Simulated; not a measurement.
# BiTe (100): surface energy and levels, part 4 of 4

This session takes BiTe and sets out to cut the (100) surface, relax it and get its surface energy and levels.

DFT PBE, scalar-relativistic, plane waves, PAW. Earlier steps stand in the parts before.

### 8 Changing settings: xc pbesol, occupations.width 0.025, dr2_threshold 1.0e-08, ecutwfc left out

File input.yaml:

```yaml
crystal:
  lattice:
    - [4.5978828785, 0.0, 0.0]
    - [0.0, 4.5978828785, 0.0]
    - [0.0, 0.0, 24.7535824875]
  atoms:
    - { symbol: Bi, position: [0.0, 0.0, 0.3032734815] }
    - { symbol: Te, position: [0.5, 0.5, 0.3088369671] }
    - { symbol: Bi, position: [0.5, 0.5, 0.4337713386] }
    - { symbol: Te, position: [0.0, 0.0, 0.4267259121] }
    - { symbol: Bi, position: [0.0, 0.0, 0.5662286498] }
    - { symbol: Te, position: [0.5, 0.5, 0.5732740919] }
    - { symbol: Bi, position: [0.5, 0.5, 0.6967265052] }
    - { symbol: Te, position: [0.0, 0.0, 0.6911630539] }
kpoints:
  mp_grid: { grid: [8, 8, 1] }
hamiltonian:
  xc: pbesol
scf:
  occupations: { method: gaussian, width: 0.025 }
  convergence: { dr2_threshold: 1.0e-08 }
output:
  forces: true
  eigenvalues: true
efield:
  axis: 3
  dipole_correction: true
  ramp_width: 0.04
```

Run with:

```sh
$ dft run input.yaml --threads 4 --pin off --max-ram 10240MiB --backend cpu --events-out ev --progress --plain --runs-dir out
```

What it wrote (excerpt; [...] marks lines left out):

```text
Warning: RAYON_NUM_THREADS=4 ignored (pool sized by the plan → 4); use --threads N
[...]
Pseudopotentials: kind: paw
Pseudopotential: Bi, paw, valence charge 15, recommended cutoff 420 eV (normal), Bi.paw
Pseudopotential: Te, paw, valence charge 16, recommended cutoff 420 eV (normal), Te.paw
Functional definition: PBEsol
[...]
Crystal: 8 atoms, lattice volume = 523.304 Å³
[...]
  atom   1  Bi    -0.00000000     0.00000000     0.21401191
  atom   2  Te     0.00000000     0.00000000     0.17758772
  atom   3  Bi    -0.00000000     0.00000000    -0.06467118
  atom   4  Te    -0.00000000     0.00000000    -0.05741940
  atom   5  Bi    -0.00000000     0.00000000     0.06467222
  atom   6  Te    -0.00000000     0.00000000     0.05741923
  atom   7  Bi    -0.00000000     0.00000000    -0.21401141
  atom   8  Te     0.00000000     0.00000000    -0.17758905
[...]
--- Band table (eV; the first three rows and the last of 15) ---
[...]
```

It took 12 s on 4 threads of Arm Neoverse V2, shared host; peak memory 1.3 GiB.

| run | ending | energy change | gap (eV) | force (eV/Å) | cycles | time |
| --- | --- | --- | --- | --- | --- | --- |
| step 7 | converged | - | 0.00 | 0.02 | - | 48 s |
| variant | converged | not comparable | 0.00 | 0.21 | 8 | 12 s |

After a change of functional the difference of the totals has no physical meaning; the largest force goes from 0.02 to 0.21 eV/Å. The smearing changed too.

### 9 What the (100) slab gives

The surface energy is (E_slab − N·E_bulk) / 2A, with N = 8 atoms and A = 21.14 Å².

|  | as cut | relaxed |
| --- | --- | --- |
| surface energy, mean of both faces | 0.21 J/m² | 0.15 J/m² |
| work function | 4.23 eV | 3.98 eV |
| dipole along +c (e·Å/cell) | 0.000 | 0.000 |

Spacings of the planes, from the bottom up:

| plane | atoms | spacing to the next, as cut (Å) | relaxed (Å) | change (%) | rumpling (Å) |
| --- | --- | --- | --- | --- | --- |
| 1 | BiTe | 3.251 | 3.074 | -5.4 | 0.138 |
| 2 | BiTe | 3.251 | 3.453 | +6.2 | 0.174 |
| 3 | BiTe | 3.251 | 3.074 | -5.4 | 0.174 |
| 4 | BiTe |  |  |  | 0.138 |

### 10 What came out

The summary covers parts 1 to 4.

| quantity | value |
| --- | --- |
| surface energy, (100), cut with BiTe on top | 0.15 J/m² |
| work function, (100), cut with BiTe on top | 3.98 eV |

**Reading.** On (100) the top spacing contracts by 5.4 %, and relaxation gains 0.067 J/m² a face. The top plane rumples by 0.14 Å. The cut goes through weak bonds, and this functional has no dispersion term. Inner planes relax by over 3 % too, so the slab is too thin to hold a bulk-like region. Spin-orbit coupling is left out for Bi, Te.
